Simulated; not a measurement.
# Hf2C3: one candidate structure, part 4 of 4

Aim: relax Hf2C3 from this start, tetradymite type (R-3m, No. 166), and see where it ends.

DFT PBE, scalar-relativistic, plane waves, PAW. The steps go on from the part before.

### 5 Changing settings: dispersion d3bjatm, hubbard.sites [{species: Hf, l: d, u_eff: 4.0}], hubbard.double_counting amf

input.yaml

```yaml
crystal:
  lattice:
    - [1.6168481104, 0.9334876918, 5.9546541165]
    - [-1.6168481104, 0.9334876918, 5.9546541165]
    - [0.0, -1.8669753835, 5.9546541165]
  atoms:
    - { symbol: Hf, position: [0.4092801197, 0.4092801197, 0.4092801197] }
    - { symbol: Hf, position: [0.5907198803, 0.5907198803, 0.5907198803] }
    - { symbol: C, position: [0.0, 0.0, 0.0] }
    - { symbol: C, position: [0.1704648832, 0.1704648832, 0.1704648832] }
    - { symbol: C, position: [0.8295351168, 0.8295351168, 0.8295351168] }
basis:
  ecutwfc: 420
kpoints:
  mp_grid: { grid: [12, 12, 12] }
hamiltonian:
  xc: pbe
  dispersion: d3bjatm
  hubbard: { sites: [{ species: Hf, l: d, u_eff: 4.0 }], double_counting: amf }
scf:
  occupations: { method: gaussian, width: 0.1 }
output:
  forces: true
  eigenvalues: true
  stress: true
relax:
  adjacent_minimum: "off"
  f_tol: 0.01
  max_steps: 80
  cell: { stress_tol: 0.05 }
```

The run is started by

```console
$ dft run input.yaml --threads 1 --pin off --max-ram 2560MiB --backend cpu --events-out ev --progress --plain --runs-dir out
```

Standard output:

```text
Warning: RAYON_NUM_THREADS=1 ignored (pool sized by the plan → 1); use --threads N
basis.fft_grid_basis auto: the FFT boxes are laid along the combinations [[1, 0, -1], [0, 1, -1], [0, 0, 1]] of the cell's own vectors, 3.234, 3.234 and 6.240 Å long. The dense box has 24×24×45 points. Along the cell's own vectors, as sized, it would have 45×45×45, 3.52 times as many. Of the 12 symmetry operations that the crystal satisfies within crystal.symmetry.tolerance (time reversal apart; of a slab, those that keep its plane) the dense box along the cell's own vectors carries 12, and the one as laid loses 8 of those. basis.fft_grid_basis: typed keeps the cell's own vectors: state it where this run's energies or levels are differenced outside the engine with another run's, or held beside a run that keeps those vectors.
Hf: projections on atomic orbitals take those of the free atom [Kr 4d10] 4f14 5s2 5p6 5d2 6s2, of charge +0.00 (hamiltonian.pseudopotentials.projection_atoms); the dataset's partial waves leave at most 4.9e-5 of an orbital's norm unspanned inside its sphere
C: projections on atomic orbitals take those of the free atom [He] 2s2 2p2, of charge +0.00 (hamiltonian.pseudopotentials.projection_atoms); the dataset's partial waves leave at most 3.7e-9 of an orbital's norm unspanned inside its sphere
Engine: dft, aarch64-unknown-linux-gnu
Pseudopotentials: kind: paw
Pseudopotential: Hf, paw, valence charge 26, recommended cutoff 420 eV (normal), Hf.paw
Pseudopotential: C, paw, valence charge 4, recommended cutoff 420 eV (normal), C.paw
Functional definition: PBE
  parameter kappa = 0.804
  parameter beta = 0.06672455060314922
  exchange = pbe_x(kappa = kappa, mu = beta*pi^2/3)
  correlation = pbe_c(beta = beta)
Crystal: 5 atoms, lattice volume = 53.924 Å³
Basis set: ecut = 420 eV, 1081 PW (Γ), FFT grids on a1−a3, a2−a3, a3, exchange–correlation on 48×48×90 points (8 copies of the dense FFT grid, shifted against one another)
Bands: 39, of which v1, the nominal top of the filled ones, is band 32 counted from 1 (31 counted from 0)
Symmetry: 12 space group operations
Space group: R-3m (ITA 166), of the structure as read, at distance tolerance 3.8e-5 Å
k-points: 189 of 1728
Non-local potential: Hf, projectors of the file, l = 0: 3, l = 1: 2, l = 2: 2, l = 3: 3
Non-local potential: C, projectors of the file, l = 0: 2, l = 1: 2, l = 2: 1
PAW form: soft (Blöchl's): semilocal exchange-correlation on the pseudo side does not see the compensation charge
PAW one-centre angular grid: Hf, 590 points (default); XC on 64 Gauss nodes
PAW one-centre angular grid: C, 110 points (default); XC on 64 Gauss nodes
Initial density: superposition of atomic densities (chi_scale 0.1, normalization cell, long waves of neutral atoms under a Hubbard term (reshape's long-wave potential 0.13 eV rms, cloud 2.51 Å wide))
Initial wavefunctions: pseudopotential atomic-orbital guess
Functional: x = pbe(κ = 0.804, μ = 0.2195149727645171), c = pbe(β = 0.06672455060314922)
SCF iter   1: F=—  HF=-32198.714390 eV  |F-HF|=—  |Δ(HF+E_count)|=         —  Δρ=9.43e-2  dr2=1.26e1  ethr=3.10e-3  ⟨swp⟩=4.4  Hψ=22579  notcnv=0
preconditioner: auto → Kerker (q_TF=auto, 2.807 Å⁻¹)  [metal: Δε(μ)=0.025 eV  Ē_g=17.212 eV  σ=0.100 eV  W_gap=0.14  n_scr=22 (ndim 8)  ℏωp=39.2 eV  f_vac=0.000  D(μ)=1.40/eV (n_scr^D=4)]
SCF iter   2: F=—  HF=-32197.111666 eV  |F-HF|=—  |Δ(HF+E_count)|=    1.60e0  Δρ=4.10e-2  dr2=2.88e0  ethr=3.10e-3  ⟨swp⟩=2.3  Hψ=11715  notcnv=0  defer=356
SCF iter   3: F=—  HF=-32196.717507 eV  |F-HF|=—  |Δ(HF+E_count)|=   3.94e-1  Δρ=1.55e-2  dr2=2.53e-1  ethr=3.10e-3  ⟨swp⟩=2.2  Hψ=9834  notcnv=0  defer=357
SCF iter   4: F=—  HF=-32196.701840 eV  |F-HF|=—  |Δ(HF+E_count)|=   1.57e-2  Δρ=7.63e-3  dr2=5.88e-2  ethr=3.95e-4  ⟨swp⟩=2.0  Hψ=14593  notcnv=0  defer=355
SCF iter   5: F=—  HF=-32196.657949 eV  |F-HF|=—  |Δ(HF+E_count)|=   4.39e-2  Δρ=2.74e-3  dr2=9.32e-3  ethr=9.19e-5  ⟨swp⟩=2.0  Hψ=13602  notcnv=0  defer=355
SCF iter   6: F=—  HF=-32196.656339 eV  |F-HF|=—  |Δ(HF+E_count)|=   1.61e-3  Δρ=9.05e-4  dr2=4.10e-4  ethr=1.46e-5  ⟨swp⟩=2.3  Hψ=11783  notcnv=0  defer=353
SCF iter   7: F=—  HF=-32196.656350 eV  |F-HF|=—  |Δ(HF+E_count)|=   1.07e-5  Δρ=3.15e-4  dr2=6.22e-5  ethr=6.40e-7  ⟨swp⟩=2.2  Hψ=11336  notcnv=0  defer=352
SCF iter   8: F=—  HF=-32196.656337 eV  |F-HF|=—  |Δ(HF+E_count)|=   1.28e-5  Δρ=7.08e-5  dr2=5.49e-6  ethr=9.72e-8  ⟨swp⟩=2.2  Hψ=11531  notcnv=0  defer=352
SCF iter   9: F=—  HF=-32196.656337 eV  |F-HF|=—  |Δ(HF+E_count)|=   1.06e-7  Δρ=2.63e-5  dr2=3.59e-7  ethr=8.58e-9  ⟨swp⟩=2.2  Hψ=11786  notcnv=0  defer=352
SCF iter  10: F=-32196.656337 eV  HF=-32196.656337 eV  |F-HF|=1.46e-9  |Δ(HF+E_count)|=   4.13e-8  Δρ=6.00e-6  dr2=1.77e-8  ethr=1.56e-10  ⟨swp⟩=11.9  Hψ=40609  notcnv=0
SCF 1 converged in 10 iterations: F = -32196.656337 eV  dr2 = 1.77e-8
relax step   1: F+E_penalty+E_count = -32196.65633695 eV  Δ(F+E_penalty+E_count) = +0.000e0 eV  max|allowed force component| = 1.290e-1 eV/Å  Δτ_max = 0.0000 Å  P = -4.419 GPa  Ω = 53.924 Å³  (10 SCF iters, dr2 threshold 1.00e-7 eV, accepted)
Crystal: 5 atoms, lattice volume = 52.482 Å³
Basis set: ecut = 420 eV, 1039 PW (Γ), FFT grids on a1−a3, a2−a3, a3, exchange–correlation on 48×48×90 points (8 copies of the dense FFT grid, shifted against one another)
Initial density: handed on by an earlier stage of this run
Initial wavefunctions: those handed on with the density
iter 1 solved again at ethr=1.94e-5 eV; its pass at ethr=3.10e-3 eV (dr2=1.24e-2 eV) is discarded
SCF iter   1: F=—  HF=-32196.666041 eV  |F-HF|=—  |Δ(HF+E_count)|=         —  Δρ=4.09e-3  dr2=1.26e-2  ethr=1.94e-5  ⟨swp⟩=1.1  Hψ=36629  notcnv=0
preconditioner: auto → Kerker (q_TF=auto, 2.820 Å⁻¹)  [metal: Δε(μ)=0.024 eV  Ē_g=17.331 eV  σ=0.100 eV  W_gap=0.13  n_scr=22 (ndim 8)  ℏωp=39.7 eV  f_vac=0.000  D(μ)=0.84/eV (n_scr^D=2)]
SCF iter   2: F=—  HF=-32196.663818 eV  |F-HF|=—  |Δ(HF+E_count)|=   2.22e-3  Δρ=1.61e-3  dr2=1.96e-3  ethr=1.94e-5  ⟨swp⟩=2.0  Hψ=9070  notcnv=0
SCF iter   3: F=—  HF=-32196.663554 eV  |F-HF|=—  |Δ(HF+E_count)|=   2.64e-4  Δρ=5.98e-4  dr2=1.86e-4  ethr=3.07e-6  ⟨swp⟩=2.0  Hψ=11691  notcnv=0
SCF iter   4: F=—  HF=-32196.663438 eV  |F-HF|=—  |Δ(HF+E_count)|=   1.16e-4  Δρ=4.10e-4  dr2=9.77e-5  ethr=2.91e-7  ⟨swp⟩=2.0  Hψ=13412  notcnv=0
SCF iter   5: F=—  HF=-32196.663414 eV  |F-HF|=—  |Δ(HF+E_count)|=   2.38e-5  Δρ=1.03e-4  dr2=7.58e-6  ethr=1.53e-7  ⟨swp⟩=2.0  Hψ=8880  notcnv=0
SCF iter   6: F=—  HF=-32196.663413 eV  |F-HF|=—  |Δ(HF+E_count)|=   6.72e-7  Δρ=3.25e-5  dr2=7.85e-7  ethr=1.18e-8  ⟨swp⟩=2.0  Hψ=13441  notcnv=0
SCF iter   7: F=-32196.663413 eV  HF=-32196.663413 eV  |F-HF|=6.10e-8  |Δ(HF+E_count)|=   1.24e-7  Δρ=6.97e-6  dr2=4.67e-8  ethr=7.81e-10  ⟨swp⟩=5.2  Hψ=30907  notcnv=0
SCF 2 converged in 7 iterations: F = -32196.663413 eV  dr2 = 4.67e-8
relax step   2: F+E_penalty+E_count = -32196.66341298 eV  Δ(F+E_penalty+E_count) = -7.076e-3 eV  max|allowed force component| = 7.215e-2 eV/Å  Δτ_max = 0.0079 Å  P = +2.560 GPa  Ω = 52.482 Å³  energy of the carried Pulay correction = +2.645e-3 eV  (7 SCF iters, dr2 threshold 5.00e-7 eV, accepted)
Crystal: 5 atoms, lattice volume = 52.792 Å³
iter 1 solved again at ethr=2.99e-6 eV; its pass at ethr=3.10e-3 eV (dr2=1.92e-3 eV) is discarded
SCF iter   1: F=—  HF=-32196.672743 eV  |F-HF|=—  |Δ(HF+E_count)|=         —  Δρ=1.92e-3  dr2=1.96e-3  ethr=2.99e-6  ⟨swp⟩=1.7  Hψ=36495  notcnv=0
preconditioner: auto → Kerker (q_TF=auto, 2.817 Å⁻¹)  [metal: Δε(μ)=0.022 eV  Ē_g=17.352 eV  σ=0.100 eV  W_gap=0.12  n_scr=22 (ndim 8)  ℏωp=39.6 eV  f_vac=0.000  D(μ)=0.79/eV (n_scr^D=2)]
SCF iter   2: F=—  HF=-32196.672417 eV  |F-HF|=—  |Δ(HF+E_count)|=   3.26e-4  Δρ=1.02e-3  dr2=5.89e-4  ethr=2.99e-6  ⟨swp⟩=2.0  Hψ=8924  notcnv=0
SCF iter   3: F=—  HF=-32196.672294 eV  |F-HF|=—  |Δ(HF+E_count)|=   1.24e-4  Δρ=3.19e-4  dr2=9.55e-5  ethr=9.20e-7  ⟨swp⟩=2.0  Hψ=11625  notcnv=0
SCF iter   4: F=—  HF=-32196.672259 eV  |F-HF|=—  |Δ(HF+E_count)|=   3.42e-5  Δρ=1.75e-4  dr2=2.27e-5  ethr=1.49e-7  ⟨swp⟩=2.0  Hψ=13435  notcnv=0
SCF iter   5: F=—  HF=-32196.672247 eV  |F-HF|=—  |Δ(HF+E_count)|=   1.28e-5  Δρ=6.17e-5  dr2=2.68e-6  ethr=3.54e-8  ⟨swp⟩=2.0  Hψ=12851  notcnv=0
SCF iter   6: F=-32196.672247 eV  HF=-32196.672247 eV  |F-HF|=9.47e-8  |Δ(HF+E_count)|=   2.94e-8  Δρ=1.26e-5  dr2=1.32e-7  ethr=7.81e-10  ⟨swp⟩=3.4  Hψ=33871  notcnv=0
SCF 3 converged in 6 iterations: F = -32196.672247 eV  dr2 = 1.32e-7
relax step   3: F+E_penalty+E_count = -32196.67224657 eV  Δ(F+E_penalty+E_count) = -8.834e-3 eV  max|allowed force component| = 4.669e-2 eV/Å  Δτ_max = 0.0032 Å  P = +0.558 GPa  Ω = 52.792 Å³  energy of the carried Pulay correction = +2.071e-3 eV  (6 SCF iters, dr2 threshold 5.00e-7 eV, accepted)
Crystal: 5 atoms, lattice volume = 52.950 Å³
iter 1 solved again at ethr=6.59e-7 eV; its pass at ethr=3.10e-3 eV (dr2=4.22e-4 eV) is discarded
SCF iter   1: F=—  HF=-32196.673484 eV  |F-HF|=—  |Δ(HF+E_count)|=         —  Δρ=6.52e-4  dr2=4.38e-4  ethr=6.59e-7  ⟨swp⟩=2.1  Hψ=34407  notcnv=0
preconditioner: auto → Kerker (q_TF=auto, 2.816 Å⁻¹)  [metal: Δε(μ)=0.003 eV  Ē_g=17.332 eV  σ=0.100 eV  W_gap=0.02  n_scr=22 (ndim 8)  ℏωp=39.5 eV  f_vac=0.000  D(μ)=0.80/eV (n_scr^D=2)]
SCF iter   2: F=—  HF=-32196.673437 eV  |F-HF|=—  |Δ(HF+E_count)|=   4.67e-5  Δρ=3.73e-4  dr2=1.48e-4  ethr=6.59e-7  ⟨swp⟩=1.5  Hψ=7550  notcnv=0
SCF iter   3: F=—  HF=-32196.673407 eV  |F-HF|=—  |Δ(HF+E_count)|=   2.99e-5  Δρ=9.60e-5  dr2=1.60e-5  ethr=2.32e-7  ⟨swp⟩=1.9  Hψ=7765  notcnv=0
SCF iter   4: F=—  HF=-32196.673404 eV  |F-HF|=—  |Δ(HF+E_count)|=   3.20e-6  Δρ=4.71e-5  dr2=2.25e-6  ethr=2.49e-8  ⟨swp⟩=2.0  Hψ=11753  notcnv=0
SCF iter   5: F=-32196.673402 eV  HF=-32196.673403 eV  |F-HF|=2.99e-7  |Δ(HF+E_count)|=   1.53e-6  Δρ=2.63e-5  dr2=4.79e-7  ethr=7.81e-10  ⟨swp⟩=6.7  Hψ=37575  notcnv=0
SCF 4 converged in 5 iterations: F = -32196.673402 eV  dr2 = 4.79e-7
relax step   4: F+E_penalty+E_count = -32196.67340223 eV  Δ(F+E_penalty+E_count) = -1.156e-3 eV  max|allowed force component| = 7.795e-3 eV/Å  Δτ_max = 0.0015 Å  P = -0.019 GPa  Ω = 52.950 Å³  energy of the carried Pulay correction = +1.780e-3 eV  (5 SCF iters, dr2 threshold 5.00e-7 eV, accepted)
Crystal: 5 atoms, lattice volume = 52.947 Å³
iter 1 solved again at ethr=1.76e-8 eV; its pass at ethr=3.10e-3 eV (dr2=1.13e-5 eV) is discarded
SCF iter   1: F=—  HF=-32196.673411 eV  |F-HF|=—  |Δ(HF+E_count)|=         —  Δρ=7.56e-5  dr2=1.08e-5  ethr=1.76e-8  ⟨swp⟩=1.3  Hψ=27435  notcnv=0
preconditioner: auto → Kerker (q_TF=auto, 2.816 Å⁻¹)  [metal: Δε(μ)=0.002 eV  Ē_g=17.332 eV  σ=0.100 eV  W_gap=0.01  n_scr=22 (ndim 8)  ℏωp=39.5 eV  f_vac=0.000  D(μ)=0.80/eV (n_scr^D=2)]
SCF iter   2: F=—  HF=-32196.673411 eV  |F-HF|=—  |Δ(HF+E_count)|=   1.61e-7  Δρ=4.02e-5  dr2=3.81e-6  ethr=1.69e-8  ⟨swp⟩=1.1  Hψ=7408  notcnv=0
SCF iter   3: F=—  HF=-32196.673410 eV  |F-HF|=—  |Δ(HF+E_count)|=   4.43e-7  Δρ=1.48e-5  dr2=4.10e-7  ethr=5.95e-9  ⟨swp⟩=1.9  Hψ=7860  notcnv=0
SCF iter   4: F=—  HF=-32196.673410 eV  |F-HF|=—  |Δ(HF+E_count)|=   7.80e-8  Δρ=7.47e-6  dr2=7.65e-8  ethr=6.41e-10  ⟨swp⟩=2.0  Hψ=12296  notcnv=0
SCF iter   5: F=-32196.673410 eV  HF=-32196.673410 eV  |F-HF|=5.68e-10  |Δ(HF+E_count)|=   5.32e-8  Δρ=3.57e-6  dr2=4.06e-9  ethr=1.05e-11  ⟨swp⟩=4.1  Hψ=36875  notcnv=0
SCF 5 converged in 5 iterations: F = -32196.673410 eV  dr2 = 4.06e-9
relax step   5: F+E_penalty+E_count = -32196.67341010 eV  Δ(F+E_penalty+E_count) = -7.870e-6 eV  max|allowed force component| = 1.473e-3 eV/Å  Δτ_max = 0.0003 Å  P = -0.002 GPa  Ω = 52.947 Å³  energy of the carried Pulay correction = +1.785e-3 eV  (5 SCF iters, dr2 threshold 6.71e-9 eV, accepted)
Initial wavefunctions: pseudopotential atomic-orbital guess (no wavefunctions were taken with the density)
iter 1 solved again at ethr=1.42e-8 eV; its pass at ethr=3.10e-3 eV (dr2=9.08e-6 eV) is discarded
SCF iter   1: F=—  HF=-32196.671715 eV  |F-HF|=—  |Δ(HF+E_count)|=         —  Δρ=7.00e-5  dr2=4.40e-7  ethr=1.42e-8  ⟨swp⟩=4.1  Hψ=47413  notcnv=0
preconditioner: auto → Kerker (q_TF=auto, 2.816 Å⁻¹)  [metal: Δε(μ)=0.003 eV  Ē_g=17.333 eV  σ=0.100 eV  W_gap=0.02  n_scr=22 (ndim 8)  ℏωp=39.5 eV  f_vac=0.000  D(μ)=0.80/eV (n_scr^D=2)]
SCF iter   2: F=—  HF=-32196.671715 eV  |F-HF|=—  |Δ(HF+E_count)|=   2.42e-7  Δρ=4.01e-5  dr2=1.87e-7  ethr=6.88e-10  ⟨swp⟩=2.1  Hψ=13539  notcnv=0
SCF iter   3: F=—  HF=-32196.671715 eV  |F-HF|=—  |Δ(HF+E_count)|=   1.53e-7  Δρ=2.31e-5  dr2=5.10e-8  ethr=2.93e-10  ⟨swp⟩=2.7  Hψ=14558  notcnv=0
SCF iter   4: F=—  HF=-32196.671715 eV  |F-HF|=—  |Δ(HF+E_count)|=   7.44e-8  Δρ=9.99e-6  dr2=1.01e-8  ethr=7.97e-11  ⟨swp⟩=2.9  Hψ=11587  notcnv=0
SCF iter   5: F=—  HF=-32196.671715 eV  |F-HF|=—  |Δ(HF+E_count)|=   1.59e-8  Δρ=2.40e-6  dr2=7.74e-10  ethr=1.59e-11  ⟨swp⟩=2.0  Hψ=12001  notcnv=0
SCF iter   6: F=—  HF=-32196.671715 eV  |F-HF|=—  |Δ(HF+E_count)|=  8.77e-10  Δρ=3.64e-7  dr2=5.42e-11  ethr=1.21e-12  ⟨swp⟩=2.1  Hψ=13448  notcnv=0
SCF iter   7: F=-32196.671715 eV  HF=-32196.671715 eV  |F-HF|=7.28e-12  |Δ(HF+E_count)|=  1.46e-11  Δρ=6.44e-8  dr2=4.66e-12  ethr=1.00e-12  ⟨swp⟩=5.3  Hψ=29607  notcnv=0
SCF 6 converged in 7 iterations: F = -32196.671715 eV  dr2 = 4.66e-12
relax step   6: F+E_penalty+E_count = -32196.67171528 eV  Δ(F+E_penalty+E_count) = +1.695e-3 eV  max|allowed force component| = 1.015e-3 eV/Å  Δτ_max = 0.0000 Å  P = -0.036 GPa  Ω = 52.947 Å³  stress off target by 4.68e-2 GPa  SCF on the basis re-selected at this cell (its energy is not comparable with the rows above)  (7 SCF iters)
basis re-selected at this cell: Δ(F+E_penalty+E_count) = +1.695e-3 eV, ΔP = -0.034 GPa vs the last step (what re-selecting the basis moved, of the pressure what is left beyond the Pulay correction that the steps carried, after the strain that the cell walked since its last selection, with what the two solves' SCF thresholds leave and, on support functions, any second-order correction that the steps lacked; it is no measure of the basis error at this ecutwfc). This SCF's stress stands 4.68e-2 GPa from its target on what of the cell is left free (relax.cell.stress_tol is 5.00e-2 GPa) and its largest allowed force component is 1.02e-3 eV/Å (relax.f_tol is 1.00e-2 eV/Å): within both
SCF converged after 7 iterations
Free energy (F): -32196.671715 eV
Harris-Foulkes:  -32196.671715 eV  (|F-HF|=7.28e-12)
Internal energy: -32196.667715 eV  (E = F + TS)
E sigma→0 (E₀):  -32196.669715 eV
Entropy (-TS):   -0.004000 eV (-0.800 meV/atom)
Fermi energy:    21.849242 eV
--- Per-component energies (eV) ---
  E_band       = 316.547994
  E_kinetic    = 1112.385986
  E_local      = -9910.549950  (includes V_loc(G=0)·N_el)
  E_nonlocal   = -2406.597565
  E_hartree    = 4704.315010
  E_xc         = -747.059450
  E_vxc        = -715.257427  (∫ρ·V_xc dr)
  E_hubbard    = -0.047934  (on-site DFT+U / exact-exchange correction)
  E_vhub       = -0.095869  (the Hubbard potential's part of the band-sum identity)
  E_paw        = -14151.217231  (= ΣΔE_a)
  E_vpaw       = 2828.032761  (= ΣTr[D̂ρ^β])
  E_aug_tail   = 0.000014  (compensation charges beyond the density's cutoff)
  E_ewald      = -10796.322388
  E_disp       = -1.574207  (pairwise vdW)
  E_smearing   = -0.004000  (= −TS)
  E_closure    = -0.000000  (closes the sum)
  Σ components = -32196.671715   (vs F -32196.671715, Δ=0.00e0)
DFT+U double counting: amf (around mean field; hamiltonian.hubbard.double_counting)
--- Forces (eV/Å), atoms counted from 1 ---
  atom   1  Hf     0.00000000    -0.00000000    -0.00101541
  atom   2  Hf    -0.00000000     0.00000000     0.00101541
  atom   3  C      0.00000000     0.00000000    -0.00000000
  atom   4  C     -0.00000000    -0.00000000    -0.00037934
  atom   5  C      0.00000000     0.00000000     0.00037934
  max |Σ_I F_I| component: 7.40e-17 eV/Å
--- Stress (GPa, compression-positive) ---
       -0.046842       0.000000      -0.000000
        0.000000      -0.046842       0.000000
       -0.000000       0.000000      -0.012982
  P = ⅓ Tr σ = -0.0356 GPa (-0.356 kbar)
--- Band table (eV; the first three rows and the last of 189) ---
  k-point 0: bands = ["-40.2294", "-40.1974", "-9.4281", "-8.7755", "-8.7086", "-8.7086", "-8.7020", "-8.7020", "5.1368", "9.6969", "9.8042", "9.8394", "9.8410", "9.8436", "9.8436", "9.8461", "9.8461", "9.8897", "9.8897", "9.8962", "9.8962", "9.9123", "9.9135", "10.9618", "13.1980", "16.4698", "16.4698", "18.9446", "18.9446", "18.9635", "20.1552", "20.2885", "21.7760", "21.7760", "23.3942", "24.0689", "24.0689", "25.0254", "25.0254"]
  k-point 1: bands = ["-40.2266", "-40.1954", "-9.4114", "-8.7925", "-8.7510", "-8.7313", "-8.7227", "-8.7074", "5.2569", "9.7027", "9.8071", "9.8389", "9.8397", "9.8422", "9.8435", "9.8503", "9.8515", "9.8846", "9.8891", "9.8954", "9.8960", "9.9083", "9.9092", "10.9626", "13.3961", "15.6236", "16.2920", "18.7230", "19.1081", "19.3887", "20.1929", "20.3403", "21.8037", "21.8936", "23.3161", "23.9157", "24.0871", "24.8275", "25.0927"]
  k-point 2: bands = ["-40.2187", "-40.1901", "-9.3655", "-8.9086", "-8.8515", "-8.7550", "-8.7528", "-8.7281", "5.5981", "9.7192", "9.8114", "9.8362", "9.8368", "9.8440", "9.8494", "9.8597", "9.8606", "9.8747", "9.8871", "9.8910", "9.8938", "9.8975", "9.9013", "10.9643", "13.9362", "14.2243", "15.8984", "18.2257", "18.9960", "19.3941", "20.0902", "21.0676", "21.7972", "22.2697", "23.3547", "23.9081", "24.0036", "25.3343", "25.9600"]
  k-point 188: bands = ["-40.2188", "-40.2082", "-9.1396", "-9.0860", "-8.7340", "-8.7340", "-8.6765", "-8.6765", "5.3893", "9.5663", "9.8096", "9.8237", "9.8237", "9.8346", "9.8557", "9.8622", "9.8622", "9.8830", "9.8830", "9.9086", "9.9086", "9.9124", "9.9133", "10.0082", "15.5923", "16.3169", "16.3169", "16.4873", "19.2624", "19.9645", "19.9645", "20.8002", "20.8002", "22.6088", "22.6088", "22.9420", "23.6193", "24.8711", "26.0860"]
Occupation matrices written to <dir>
--- Relaxed structure (5 steps of the walk, 5 accepted, 1 SCFs on fresh bases) ---
  F+E_penalty+E_count = -32196.67171528 eV   max|allowed force component| = 1.015e-3 eV/Å   (the final SCF, on the basis selected at the relaxed cell)
  cell:  # Å, volume = 52.9469 Å³
    - [1.6085004998708887, 0.9286681966086399, 5.9075478675789626]
    - [-1.6085004998708887, 0.9286681966086399, 5.9075478675789626]
    - [-1.1798272212327667e-33, -1.8573363931676754, 5.907547867586761]
  atoms:
    - { symbol: Hf, position: [0.4094362665908153, 0.4094362665908153, 0.4094362665908152] }
    - { symbol: Hf, position: [0.5905637334091849, 0.5905637334091849, 0.5905637334091848] }
    - { symbol: C, position: [-2.4276857536283302e-20, -2.4276857536283458e-20, -2.4276857536596064e-20] }
    - { symbol: C, position: [0.170862442949943, 0.170862442949943, 0.17086244294994296] }
    - { symbol: C, position: [0.8291375570500571, 0.8291375570500571, 0.829137557050057] }
```

Run time: 2.3 min. Hardware: 1 thread of Arm Neoverse V2, shared host; peak memory 0.85 GiB.

| run | ending | energy change | pressure (GPa) | gap (eV) | force (eV/Å) | cycles | time |
| --- | --- | --- | --- | --- | --- | --- | --- |
| step 4 | converged | 0 | 0.0 | 0.00 | 0.00 | - | 97 s |
| variant | converged | -320.1 meV/atom (U changed: no physical gain or loss) (offset of the dispersion model) | 0.0 | 0.00 | 0.00 | - | 2.3 min |

Changing the dispersion term and Hubbard U moves the energy by -320.1 meV/atom, and the final volume goes from 53.92 to 52.95 Å³. The U term adds an energy of its own, so the shift says nothing about which run is better. Cost: 2.3 min against 97 s.

### 6 Results

What follows sums up all 4 parts. Changes of volume or cell count from the first structure of part 1.

Formation energies count from the elements, computed with the same settings in runs not shown here.

```
                          quantity                                                                        value
               cell (conventional)  a = 3.238 Å, b = 3.238 Å, c = 17.822 Å, α = 90.00°, β = 90.00°, γ = 120.00°
                       space group                                                               R-3m (No. 166)
                            volume                                                                10.78 Å³/atom
                   gap on the mesh                                                                 none (metal)
formation energy from the elements                                                               +0.097 eV/atom
```

**Reading.** The space group stayed R-3m, and from the first guess the volume went from 12.54 to 10.78 Å³/atom. The formation energy of +0.10 eV/atom is positive, so the elements lie lower than this structure; another structure of the compound can lie lower. Spin-orbit coupling is left out for Hf.
